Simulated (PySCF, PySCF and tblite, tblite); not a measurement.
# C₇H₁₀O₃: conformers and averaged spectra, part 2 of 4

PySCF and tblite. Atoms count from 0. The steps go on from the part before.

### Step 4. Shieldings, conformer 1: KT3/pcSseg-1 in tetrahydrofuran

What the job is given:

```
{"job": {"xc": "KT3", "basis": "pcSseg-1", "solvent": "tetrahydrofuran", "kind": "nmr", "pop": true}, "charge": 0, "multiplicity": 1}
C     -0.985803    -2.015118     0.032572
C     -1.050173    -0.755183     0.417941
C     -0.318275     0.418548    -0.186628
C     -1.316942     1.528794    -0.518717
C      0.495693     0.052661    -1.426778
O      1.585461    -0.813021    -1.130158
C      2.149437    -0.867433     0.079840
O      3.020572    -1.653661     0.295207
O      1.735830    -0.044653     1.049189
C      0.721232     0.922670     0.822711
H     -0.378806    -2.353749    -0.789316
H     -1.544943    -2.778005     0.546860
H     -1.666412    -0.480567     1.264782
H     -0.808368     2.400458    -0.924033
H     -2.035872     1.172815    -1.252398
H     -1.855444     1.829002     0.376520
H     -0.110733    -0.475973    -2.166847
H      0.894998     0.963130    -1.891725
H      0.278293     1.110499     1.804193
H      1.185107     1.849465     0.460462
```

The log of the run:

```text
coarse grid: 17064 points
cycle   1  E = -505.4073050342  dE =  1.569e+00  |g| = 1.206e+00  |ddm| = 4.093e+00
cycle   2  E = -504.6542000418  dE =  7.531e-01  |g| = 2.269e+00  |ddm| = 2.411e+00
cycle   3  E = -505.6249859400  dE = -9.708e-01  |g| = 5.216e-01  |ddm| = 1.874e+00
cycle   4  E = -505.6786672076  dE = -5.368e-02  |g| = 1.322e-01  |ddm| = 4.563e-01
cycle   5  E = -505.6812082156  dE = -2.541e-03  |g| = 5.008e-02  |ddm| = 1.019e-01
cycle   6  E = -505.6817630601  dE = -5.548e-04  |g| = 1.058e-02  |ddm| = 4.654e-02
cycle   7  E = -505.6817861665  dE = -2.311e-05  |g| = 3.491e-03  |ddm| = 1.125e-02
cycle   8  E = -505.6817887683  dE = -2.602e-06  |g| = 1.083e-03  |ddm| = 3.699e-03
final grid: 165800 points
cycle   9  E = -505.7895453647  dE = -3.312e-04  |g| = 2.172e-02  |ddm| = 7.814e-02
cycle  10  E = -505.7894095180  dE =  1.358e-04  |g| = 3.512e-02  |ddm| = 4.021e-02
cycle  11  E = -505.7896201877  dE = -2.107e-04  |g| = 3.948e-03  |ddm| = 2.536e-02
cycle  12  E = -505.7896233671  dE = -3.179e-06  |g| = 1.375e-03  |ddm| = 3.983e-03
cycle  13  E = -505.7896237351  dE = -3.680e-07  |g| = 4.294e-04  |ddm| = 1.189e-03
cycle  14  E = -505.7896237711  dE = -3.605e-08  |g| = 1.043e-04  |ddm| = 3.861e-04
cycle  15  E = -505.7896237729  dE = -1.727e-09  |g| = 5.306e-05  |ddm| = 1.159e-04
cycle  16  E = -505.7896237735  dE = -6.592e-10  |g| = 1.153e-05  |ddm| = 4.929e-05
converged SCF energy = -505.7896237735

GIAO shielding tensors (ppm)
atom      isotropic    diamagn.    paramagn.     s11        s22        s33       span
  0 C       72.357     256.000    -183.642    -30.100     79.894    167.278    197.378
  1 C       47.683     255.902    -208.219    -55.315     57.507    140.859    196.174
  2 C      145.410     252.671    -107.261    130.423    140.303    165.504     35.080
  3 C      164.342     245.899     -81.556    146.867    157.412    188.749     41.882
  4 C      109.019     248.671    -139.653     79.987     97.774    149.295     69.308
  5 O      175.759     398.250    -222.491     44.173    236.213    246.891    202.718
  6 C       41.978     247.695    -205.717    -34.009     66.089     93.853    127.862
  7 O       53.331     398.411    -345.080    -78.027    -29.560    267.579    345.606
  8 O      174.625     398.344    -223.718     48.266    237.116    238.494    190.228
  9 C      107.948     249.041    -141.093     82.213     99.268    142.363     60.150
 10 H       26.094      33.681      -7.586     22.576     25.044     30.662      8.087
 11 H       26.228      29.594      -3.365     23.469     25.139     30.077      6.609
 12 H       25.777      33.850      -8.073     24.295     24.612     28.424      4.129
 13 H       30.882      30.437       0.445     26.488     28.489     37.668     11.180
 14 H       30.710      30.161       0.549     26.662     28.480     36.989     10.327
 15 H       30.520      30.564      -0.044     26.575     28.247     36.738     10.163
 16 H       27.031      32.006      -4.975     23.522     27.105     30.466      6.945
 17 H       27.112      31.404      -4.291     22.505     27.776     31.056      8.551
 18 H       27.481      31.761      -4.281     23.240     27.796     31.406      8.166
 19 H       27.113      31.769      -4.656     22.990     27.607     30.742      7.751
```

It took 42 s on 1 thread of AMD EPYC 7B13, shared host; peak memory 0.96 GiB.

This run: HOMO -6.62 eV, LUMO -0.80 eV; dipole 7.41 D.

Orbitals, density, ELF and potential are computed afterwards from the orbital file.

Frontier orbitals at KT3/pcSseg-1, with the share of their density that lies nearest to each atom:

```tsv
orbital	energy (eV)	lies on
HOMO	-6.62	C0, C1 about 35 % each
LUMO	-0.80	C0, C1 about 31 % each; H10, H11, H12 about 8 % each
```

ELF in a plane through or near 6 of the atoms.

Ten even steps from ' ' (0.00) to '@' (0.99):
```
                                                        
                                                        
                                                        
                                                        
                            ::++==                      
        ..----::          ::%%@@@@**                    
      ..++####**====--::  --%%@@@@++                    
      --##%%::##++::**--..--**##==    ==++::            
      --##%%**%%::..++::..++####--..--++==..            
      ..==**++==++==::  ..++**--**##++##**--            
          ....          ::##**--**##**@@@@%%--          
                  ..::==++**##%%--..==####++..          
                ::++**##%%--..++--                      
                ..====::--%%##**--                      
                ::##@@@@##====--::                      
                ==@@@@@@%%::....                        
                ..##@@@@++                              
                    ....                                
                                                        
                                                        
```
The map spans 11.6 Å across and 11.1 Å up, centred on the molecule. Atoms in the plane (x, y in Å): C0 (-1.0, -2.0), C1 (0.0, -1.3), C2 (0.5, 0.0), C6 (-2.0, 1.1), O7 (-3.2, 1.3), H11 (-1.2, -3.0).

On the surface of density 0.002 e/bohr³ the electrostatic potential runs from -2.44 V near O7 to 1.58 V near H17.

### Step 5. Single-point energy, conformer 1: B3LYP/def2-SVP in tetrahydrofuran

The job, as its differences from that of step 4:

```diff
@@ -1,2 +1,2 @@
-{"job": {"xc": "KT3", "basis": "pcSseg-1", "solvent": "tetrahydrofuran", "kind": "nmr", "pop": true}, "charge": 0, "multiplicity": 1}
+{"job": {"xc": "B3LYP", "basis": "def2-SVP", "solvent": "tetrahydrofuran", "kind": "sp"}, "charge": 0, "multiplicity": 1}
 C     -0.985803    -2.015118     0.032572
```

The log of the run:

```text
coarse grid: 17064 points
cycle   1  E = -497.7232435155  dE =  1.690e+00  |g| = 1.090e+00  |ddm| = 4.844e+00
cycle   2  E = -497.3208645630  dE =  4.024e-01  |g| = 1.824e+00  |ddm| = 2.315e+00
cycle   3  E = -497.9307577694  dE = -6.099e-01  |g| = 3.094e-01  |ddm| = 1.625e+00
cycle   4  E = -497.9485699594  dE = -1.781e-02  |g| = 8.538e-02  |ddm| = 3.066e-01
cycle   5  E = -497.9497383775  dE = -1.168e-03  |g| = 2.381e-02  |ddm| = 7.090e-02
cycle   6  E = -497.9498695097  dE = -1.311e-04  |g| = 4.903e-03  |ddm| = 2.762e-02
cycle   7  E = -497.9498745072  dE = -4.998e-06  |g| = 1.552e-03  |ddm| = 6.204e-03
final grid: 165800 points
cycle   8  E = -498.0604998219  dE = -5.894e-05  |g| = 8.200e-03  |ddm| = 4.995e-02
cycle   9  E = -498.0604824613  dE =  1.736e-05  |g| = 1.207e-02  |ddm| = 2.068e-02
cycle  10  E = -498.0605157677  dE = -3.331e-05  |g| = 1.737e-03  |ddm| = 1.263e-02
cycle  11  E = -498.0605164116  dE = -6.439e-07  |g| = 3.018e-04  |ddm| = 1.564e-03
cycle  12  E = -498.0605164239  dE = -1.231e-08  |g| = 1.614e-04  |ddm| = 3.614e-04
cycle  13  E = -498.0605164289  dE = -4.997e-09  |g| = 3.365e-05  |ddm| = 1.427e-04
cycle  14  E = -498.0605164291  dE = -2.119e-10  |g| = 1.462e-05  |ddm| = 4.020e-05
converged SCF energy = -498.0605164291
```

Wall time 14 s (1 thread of AMD EPYC 7B13, shared host); peak memory 0.83 GiB.

Key values: HOMO -7.46 eV, LUMO 0.12 eV; dipole 7.43 D.

### Step 6. Shieldings, conformer 2: KT3/pcSseg-1 in tetrahydrofuran

What the job is given:

```
{"job": {"xc": "KT3", "basis": "pcSseg-1", "solvent": "tetrahydrofuran", "kind": "nmr", "pop": false}, "charge": 0, "multiplicity": 1}
C     -2.390627    -0.855230     0.722163
C     -1.644180    -0.366600    -0.249556
C     -0.215860     0.096809    -0.144221
C     -0.172165     1.621844    -0.308990
C      0.611020    -0.584792    -1.241739
O      1.995538    -0.285436    -1.137288
C      2.578503    -0.028361     0.038203
O      3.744190     0.222702     0.083413
O      1.850938    -0.029217     1.158419
C      0.458270    -0.319494     1.163569
H     -2.031256    -0.992256     1.726982
H     -3.413784    -1.138916     0.545347
H     -2.064067    -0.240464    -1.239186
H      0.851424     1.988693    -0.266572
H     -0.601622     1.909660    -1.265755
H     -0.743606     2.096348     0.485509
H      0.479188    -1.673599    -1.188730
H      0.317178    -0.244914    -2.238328
H      0.326597    -1.395387     1.333779
H      0.059174     0.229288     2.019946
```

The log of the run:

```text
coarse grid: 17064 points
cycle   1  E = -505.4037719583  dE =  1.567e+00  |g| = 1.208e+00  |ddm| = 4.087e+00
cycle   2  E = -504.6389045397  dE =  7.649e-01  |g| = 2.281e+00  |ddm| = 2.407e+00
cycle   3  E = -505.6218846519  dE = -9.830e-01  |g| = 5.240e-01  |ddm| = 1.881e+00
cycle   4  E = -505.6759370714  dE = -5.405e-02  |g| = 1.337e-01  |ddm| = 4.527e-01
cycle   5  E = -505.6785650446  dE = -2.628e-03  |g| = 4.902e-02  |ddm| = 1.033e-01
cycle   6  E = -505.6790996339  dE = -5.346e-04  |g| = 1.085e-02  |ddm| = 4.734e-02
cycle   7  E = -505.6791218889  dE = -2.225e-05  |g| = 4.476e-03  |ddm| = 1.336e-02
cycle   8  E = -505.6791261606  dE = -4.272e-06  |g| = 1.746e-03  |ddm| = 5.232e-03
final grid: 165800 points
cycle   9  E = -505.7881691286  dE = -3.579e-04  |g| = 2.191e-02  |ddm| = 8.630e-02
cycle  10  E = -505.7880359221  dE =  1.332e-04  |g| = 3.476e-02  |ddm| = 4.030e-02
cycle  11  E = -505.7882473836  dE = -2.115e-04  |g| = 3.546e-03  |ddm| = 2.467e-02
cycle  12  E = -505.7882500663  dE = -2.683e-06  |g| = 9.996e-04  |ddm| = 3.161e-03
cycle  13  E = -505.7882502348  dE = -1.685e-07  |g| = 5.168e-04  |ddm| = 1.102e-03
cycle  14  E = -505.7882502927  dE = -5.787e-08  |g| = 7.976e-05  |ddm| = 4.199e-04
cycle  15  E = -505.7882502935  dE = -8.015e-10  |g| = 5.058e-05  |ddm| = 8.983e-05
cycle  16  E = -505.7882502941  dE = -5.668e-10  |g| = 1.248e-05  |ddm| = 4.432e-05
converged SCF energy = -505.7882502941

GIAO shielding tensors (ppm)
atom      isotropic    diamagn.    paramagn.     s11        s22        s33       span
  0 C       75.365     254.924    -179.559    -23.067     79.443    169.718    192.785
  1 C       48.580     253.523    -204.943    -59.382     57.753    147.370    206.752
  2 C      147.208     252.647    -105.439    131.785    143.568    166.271     34.486
  3 C      162.561     248.420     -85.859    138.795    164.267    184.621     45.825
  4 C      107.549     249.502    -141.954     82.348     99.783    140.515     58.167
  5 O      179.685     397.289    -217.604     47.138    235.243    256.674    209.536
  6 C       42.081     246.813    -204.732    -32.981     65.470     93.754    126.736
  7 O       53.216     397.121    -343.905    -76.909    -30.000    266.557    343.466
  8 O      184.311     397.671    -213.360     47.554    241.545    263.834    216.279
  9 C      108.327     248.811    -140.484     84.316    100.730    139.935     55.619
 10 H       26.761      33.088      -6.327     23.574     24.806     31.904      8.330
 11 H       26.443      28.390      -1.947     24.055     25.144     30.131      6.076
 12 H       25.822      32.635      -6.813     24.102     24.280     29.083      4.980
 13 H       29.854      31.982      -2.127     25.184     29.870     34.509      9.326
 14 H       30.518      31.616      -1.098     26.870     27.964     36.720      9.850
 15 H       30.756      31.560      -0.805     26.910     28.391     36.966     10.056
 16 H       27.215      31.903      -4.688     22.997     27.738     30.908      7.910
 17 H       27.458      31.664      -4.205     23.204     27.465     31.706      8.503
 18 H       26.865      32.626      -5.761     22.257     27.472     30.865      8.608
 19 H       27.215      32.216      -5.001     22.615     27.673     31.357      8.741
```

Wall time 30 s (1 thread of AMD EPYC 7B13, shared host); peak memory 1 GiB.

In short: HOMO -6.72 eV, LUMO -0.93 eV; dipole 7.14 D.

### Step 7. Single-point energy, conformer 2: B3LYP/def2-SVP in tetrahydrofuran

The job, as its differences from that of step 6:

```diff
@@ -1,2 +1,2 @@
-{"job": {"xc": "KT3", "basis": "pcSseg-1", "solvent": "tetrahydrofuran", "kind": "nmr", "pop": false}, "charge": 0, "multiplicity": 1}
+{"job": {"xc": "B3LYP", "basis": "def2-SVP", "solvent": "tetrahydrofuran", "kind": "sp"}, "charge": 0, "multiplicity": 1}
 C     -2.390627    -0.855230     0.722163
```

The log of the run:

```text
coarse grid: 17064 points
cycle   1  E = -497.7200541504  dE =  1.688e+00  |g| = 1.093e+00  |ddm| = 4.821e+00
cycle   2  E = -497.3130780499  dE =  4.070e-01  |g| = 1.831e+00  |ddm| = 2.290e+00
cycle   3  E = -497.9286223372  dE = -6.155e-01  |g| = 3.094e-01  |ddm| = 1.613e+00
cycle   4  E = -497.9463498515  dE = -1.773e-02  |g| = 8.621e-02  |ddm| = 3.020e-01
cycle   5  E = -497.9475502853  dE = -1.200e-03  |g| = 2.332e-02  |ddm| = 7.145e-02
cycle   6  E = -497.9476760242  dE = -1.257e-04  |g| = 5.405e-03  |ddm| = 2.749e-02
cycle   7  E = -497.9476818873  dE = -5.863e-06  |g| = 2.117e-03  |ddm| = 7.151e-03
final grid: 165800 points
cycle   8  E = -498.0591168378  dE = -6.852e-05  |g| = 8.390e-03  |ddm| = 5.568e-02
cycle   9  E = -498.0590968271  dE =  2.001e-05  |g| = 1.244e-02  |ddm| = 2.157e-02
cycle  10  E = -498.0591341049  dE = -3.728e-05  |g| = 1.570e-03  |ddm| = 1.327e-02
cycle  11  E = -498.0591346843  dE = -5.794e-07  |g| = 2.909e-04  |ddm| = 1.512e-03
cycle  12  E = -498.0591346978  dE = -1.353e-08  |g| = 1.513e-04  |ddm| = 3.427e-04
cycle  13  E = -498.0591347019  dE = -4.120e-09  |g| = 4.107e-05  |ddm| = 1.375e-04
cycle  14  E = -498.0591347022  dE = -2.881e-10  |g| = 1.529e-05  |ddm| = 4.385e-05
converged SCF energy = -498.0591347022
```

Run time: 14 s. Hardware: 1 thread of AMD EPYC 7B13, shared host; peak memory 0.83 GiB.

This run: HOMO -7.55 eV, LUMO 0.01 eV; dipole 7.17 D.

### Step 8. Shieldings, conformer 3: KT3/pcSseg-1 in tetrahydrofuran

What the job is given:

```
{"job": {"xc": "KT3", "basis": "pcSseg-1", "solvent": "tetrahydrofuran", "kind": "nmr", "pop": false}, "charge": 0, "multiplicity": 1}
C      2.547694     0.869709     0.200816
C      1.402005     0.539739     0.765184
C      0.160840     0.060232     0.060530
C      0.311706    -0.027229    -1.457424
C     -1.008691     0.985329     0.425421
O     -2.259143     0.469036    -0.008597
C     -2.494209    -0.843331    -0.104045
O     -3.559942    -1.233629    -0.472178
O     -1.527217    -1.717894     0.190469
C     -0.241986    -1.305655     0.633983
H      2.711940     0.825202    -0.860852
H      3.381611     1.202957     0.793936
H      1.298071     0.605770     1.841131
H      1.103833    -0.724272    -1.719009
H     -0.613155    -0.377145    -1.911828
H      0.544899     0.950733    -1.870961
H     -1.050672     1.137862     1.511539
H     -0.912827     1.959648    -0.060610
H     -0.243244    -1.273996     1.731115
H      0.443341    -2.092386     0.308344
```

The log of the run:

```text
coarse grid: 17064 points
cycle   1  E = -505.4044658351  dE =  1.570e+00  |g| = 1.212e+00  |ddm| = 4.098e+00
cycle   2  E = -504.6239238753  dE =  7.805e-01  |g| = 2.297e+00  |ddm| = 2.427e+00
cycle   3  E = -505.6229701532  dE = -9.990e-01  |g| = 5.294e-01  |ddm| = 1.912e+00
cycle   4  E = -505.6783326625  dE = -5.536e-02  |g| = 1.342e-01  |ddm| = 4.543e-01
cycle   5  E = -505.6810064686  dE = -2.674e-03  |g| = 4.881e-02  |ddm| = 1.037e-01
cycle   6  E = -505.6815363641  dE = -5.299e-04  |g| = 1.110e-02  |ddm| = 4.718e-02
cycle   7  E = -505.6815610097  dE = -2.465e-05  |g| = 4.090e-03  |ddm| = 1.316e-02
cycle   8  E = -505.6815645272  dE = -3.518e-06  |g| = 1.536e-03  |ddm| = 4.766e-03
final grid: 165800 points
cycle   9  E = -505.7897746655  dE = -3.586e-04  |g| = 2.108e-02  |ddm| = 8.567e-02
cycle  10  E = -505.7896466714  dE =  1.280e-04  |g| = 3.381e-02  |ddm| = 3.763e-02
cycle  11  E = -505.7898462206  dE = -1.995e-04  |g| = 3.895e-03  |ddm| = 2.342e-02
cycle  12  E = -505.7898492268  dE = -3.006e-06  |g| = 1.358e-03  |ddm| = 3.338e-03
cycle  13  E = -505.7898495453  dE = -3.185e-07  |g| = 4.534e-04  |ddm| = 1.161e-03
cycle  14  E = -505.7898495845  dE = -3.920e-08  |g| = 9.947e-05  |ddm| = 3.917e-04
cycle  15  E = -505.7898495862  dE = -1.753e-09  |g| = 5.220e-05  |ddm| = 1.159e-04
cycle  16  E = -505.7898495869  dE = -6.880e-10  |g| = 1.142e-05  |ddm| = 5.070e-05
converged SCF energy = -505.7898495869

GIAO shielding tensors (ppm)
atom      isotropic    diamagn.    paramagn.     s11        s22        s33       span
  0 C       70.413     254.633    -184.220    -33.103     73.897    170.446    203.549
  1 C       51.011     252.738    -201.727    -51.348     59.518    144.863    196.211
  2 C      145.448     253.160    -107.712    131.196    140.155    164.993     33.798
  3 C      168.047     248.897     -80.849    143.734    176.358    184.051     40.317
  4 C      107.146     249.213    -142.067     82.209     99.121    140.107     57.898
  5 O      179.258     397.531    -218.273     46.903    237.265    253.607    206.704
  6 C       42.541     246.888    -204.348    -33.449     67.468     93.603    127.052
  7 O       51.832     397.104    -345.271    -78.163    -31.634    265.295    343.458
  8 O      179.236     397.529    -218.293     46.908    237.225    253.576    206.668
  9 C      107.174     249.211    -142.037     82.256     99.124    140.142     57.887
 10 H       26.184      33.130      -6.946     22.830     24.519     31.203      8.373
 11 H       26.208      28.367      -2.159     23.547     25.130     29.947      6.400
 12 H       25.935      32.793      -6.858     23.893     24.644     29.268      5.374
 13 H       30.540      32.493      -1.953     27.096     27.570     36.954      9.858
 14 H       29.932      32.205      -2.273     25.075     30.679     34.042      8.967
 15 H       30.543      32.489      -1.947     27.099     27.571     36.958      9.860
 16 H       27.053      32.016      -4.963     22.769     27.316     31.074      8.305
 17 H       27.654      31.577      -3.923     23.493     27.852     31.617      8.124
 18 H       27.054      32.015      -4.961     22.771     27.320     31.073      8.302
 19 H       27.655      31.579      -3.924     23.494     27.854     31.616      8.123
```

Run time: 30 s. Hardware: 1 thread of AMD EPYC 7B13, shared host; peak memory 1 GiB.

This run: HOMO -6.65 eV, LUMO -1.00 eV; dipole 7.12 D.

[end of part 2 of 4]
